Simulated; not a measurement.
# C5H8O2 (delta-valerolactone) at CCSD(T)/6-31G(d) (spherical functions)

What is the electronic atomisation energy of C5H8O2 (delta-valerolactone) at CCSD(T)/6-31G* (spherical functions)? 

Program for the calculation: unnamed code.

25 further runs of the same task are left out: 25 set aside as unsound or not needed. Runs told in other sessions of the task aren't counted.

## Step 1: The molecule

C5H8O2 has 15 atoms, charge 0, and is taken as a singlet. SMILES: `O=C1CCCCO1`. The coordinates come from a PBE0-D4/def2-TZVP relaxation. This is one conformer, not always the lowest.

Bond lengths: O1–C2 1.198 Å, C2–C3 1.512 Å, C3–C4 1.519 Å, C4–C5 1.515 Å, C5–C6 1.508 Å, C2–O7 1.345 Å, C6–O7 1.430 Å, C3–H8 1.090 Å, C3–H9 1.096 Å, C4–H10 1.092 Å, C4–H11 1.096 Å, C5–H12 1.095 Å, C5–H13 1.093 Å, C6–H14 1.091 Å, C6–H15 1.096 Å. Some angles: O1–C2–C3 122.1°, O1–C2–O7 118.9°, C3–C2–O7 118.9°, C2–C3–C4 115.8°, C3–C4–C5 108.7°, C4–C5–C6 108.9°, C5–C6–O7 113.9°, C2–O7–C6 122.5°, C2–C3–H8 106.7°, C2–C3–H9 104.8°.

## Step 2: The energy at CCSD(T)/6-31G(d) (spherical functions)

File molecule.yaml:

```yaml
crystal:
  periodic: [false, false, false]
  atoms:
    - {symbol: O, position_ang: [-1.641450, -2.096770, 1.041390]}
    - {symbol: C, position_ang: [-1.018270, -1.171200, 0.606410]}
    - {symbol: C, position_ang: [0.493010, -1.137570, 0.628380]}
    - {symbol: C, position_ang: [1.144100, -0.126960, -0.299830]}
    - {symbol: C, position_ang: [0.390300, 1.183630, -0.196720]}
    - {symbol: C, position_ang: [-1.048600, 0.951500, -0.583230]}
    - {symbol: O, position_ang: [-1.685800, -0.094100, 0.154710]}
    - {symbol: H, position_ang: [0.832150, -2.158440, 0.450330]}
    - {symbol: H, position_ang: [0.752280, -0.908130, 1.668720]}
    - {symbol: H, position_ang: [2.199320, -0.005860, -0.044760]}
    - {symbol: H, position_ang: [1.107950, -0.486440, -1.334150]}
    - {symbol: H, position_ang: [0.445590, 1.573400, 0.825580]}
    - {symbol: H, position_ang: [0.810190, 1.945780, -0.858580]}
    - {symbol: H, position_ang: [-1.664050, 1.835420, -0.411130]}
    - {symbol: H, position_ang: [-1.116730, 0.695750, -1.647110]}
basis:
  gaussian:
    orbitals: 6-31G_st_-spherical.json
correlation:
  method: ccsd_t
  frozen_orbitals: {C: 1, H: 0, O: 1}
accuracy: high
scf:
  omitted_lower_state_checks: [cluster_reference, increment]
```

The basis set 6-31G* is read from a file made from the Basis Set Exchange's data (not shown).

On the command line:

```console
$ dft run molecule.yaml --threads 1 --pin off --max-ram 3480MiB --events-out events.jsonl --progress --plain --runs-dir runs
```

The program printed (excerpt; [...] marks lines left out):

```text
Warning: RAYON_NUM_THREADS=1 ignored (pool sized by the plan → 1); use --threads N
Functional definition: HF
  name "HF"
[...]
2892 factors; integrals over basis functions are off by at most 3.5e-9 eV
[...]
mean field -9353.47087756 eV, -343.7337147402 hartree, gradient 2.9e-8 eV, S^2 0.000000; 0 other end points of the search recorded, 0 dependent functions left out
7 core orbitals not correlated: weight in the atoms' cores, before any rotation towards them, 1.000 or more for the frozen orbitals, at most 0.000 for the correlated occupied ones
reference -9353.47087756 eV, -343.7337147402 hartree; 20, 20 occupied and 87, 87 virtual orbitals, 2892 factors
second order -26.68175323 eV of doubles, -0.00000000 eV of singles
cycle   1  -27.11887255 eV  change   -4.4e-1 eV  update   1.3e-1
[...]
cycle  24  -28.05013480 eV  change  -9.4e-10 eV  update  5.0e-10
perturbative correction -0.89509024 eV, -0.0328939594 hartree
Total energy: -9382.41610260 eV, -344.7974321406 hartree
Checks for a lower state left out: cluster_reference, increment
```

Run time: 2.2 min. Hardware: 1 thread of Arm Neoverse V1, shared host; peak memory 1.3 GiB.

## Step 3: The C atom

File run.yaml:

```yaml
crystal:
  periodic: [false, false, false]
  atoms:
    - symbol: C
      position_ang: [0.000000, 0.000000, 0.000000]
basis:
  gaussian:
    orbitals: 6-31G_st_-spherical.json
magnetization:
  spin_polarized: true
  initial_magnetization: 2
scf:
  omitted_lower_state_checks: [cluster_reference, increment]
accuracy: high
correlation:
  method: ccsd_t
  frozen_orbitals: {C: 1}
```

The basis set 6-31G* is read from a file made from the Basis Set Exchange's data (not shown).

Run the same way, it converges to -37.75128 Eh (log not shown).

## Step 4: The H atom: the energy at UHF/6-31G(d) (spherical functions)

File run.yaml:

```yaml
crystal:
  periodic: [false, false, false]
  atoms:
    - {symbol: H, position_ang: [0.000000, 0.000000, 0.000000]}
basis:
  gaussian:
    orbitals: "6-31G*"
magnetization:
  spin_polarized: true
  initial_magnetization: 1
hamiltonian:
  xc: hf
accuracy: high
```

On the command line:

```console
$ dft run run.yaml --threads 1 --pin off --max-ram 3480MiB --events-out events.jsonl --progress --plain --runs-dir runs
```

The program printed:

```text
Warning: RAYON_NUM_THREADS=1 ignored (pool sized by the plan → 1); use --threads N
[... 2 set-up lines as earlier in the session ...]
  exchange = exact_x
  correlation = 0
3 factors; integrals over basis functions are off by at most 5.4e-10 eV
mean field evaluation 1: about -13.5385 eV, gradient 1.4e0 eV
mean field evaluation 2: about -13.5385 eV, gradient 1.4e0 eV
mean field evaluation 4: about -13.5577 eV, gradient 3.5e-5 eV
mean field evaluation 8: about -13.5576 eV, gradient 2.4e-12 eV
mean field -13.55760813 eV, -0.4982329092 hartree, gradient 4.4e-8 eV, S^2 0.750000; 0 other end points of the search recorded, 0 dependent functions left out
reference -13.55760813 eV, -0.4982329092 hartree; 1, 0 occupied and 1, 2 virtual orbitals, 3 factors
Total energy: -13.55760813 eV, -0.4982329092 hartree
```

Run time: 0.04 s. Hardware: 1 thread of Arm Neoverse V1, shared host.

## Step 5: The O atom, same level

File input.yaml:

```yaml
crystal:
  periodic: [false, false, false]
  atoms:
    - {symbol: O, position_ang: [0.000000, 0.000000, 0.000000]}
basis:
  gaussian:
    orbitals: 6-31G_st_-spherical.json
magnetization:
  spin_polarized: true
  initial_magnetization: 2
correlation:
  method: ccsd_t
  frozen_orbitals: {O: 1}
accuracy: high
scf:
  omitted_lower_state_checks: [cluster_reference, increment]
```

The basis set 6-31G* is read from a file made from the Basis Set Exchange's data (not shown).

Run the same way, it converges to -74.89475 Eh (log not shown).

## Step 6: Summary of results

Level: CCSD(T)/6-31G* (spherical functions), 7 core orbitals frozen.

```
                                             quantity          value
                               molecule: total energy  -344.79743 Eh
molecule: correlation energy (7 core orbitals frozen)    -1063.7 mEh
                             molecule: (T) correction     -32.89 mEh
                              molecule: T1 diagnostic          0.013
                                 C atom: total energy   -37.75128 Eh
   C atom: correlation energy (1 core orbital frozen)      -70.7 mEh
                               C atom: (T) correction      -0.92 mEh
            C atom: ⟨S²⟩ of the reference determinant          2.005
                                C atom: T1 diagnostic          0.006
                                 H atom: total energy    -0.49823 Eh
                                         H atom: ⟨S²⟩          0.750
                                 O atom: total energy   -74.89475 Eh
   O atom: correlation energy (1 core orbital frozen)     -111.6 mEh
                               O atom: (T) correction      -0.84 mEh
            O atom: ⟨S²⟩ of the reference determinant          2.006
                                O atom: T1 diagnostic          0.005
                        electronic atomisation energy      61.653 eV
```

**Reading.** Taking the molecule apart into free atoms costs 61.65 eV (5949 kJ/mol), before zero-point energy and without spin-orbit coupling. The triples (molecule) make up 3.1 % of the correlation energy. The triples (C atom) make up 1.3 % of the correlation energy. The triples (O atom) make up 0.8 % of the correlation energy.
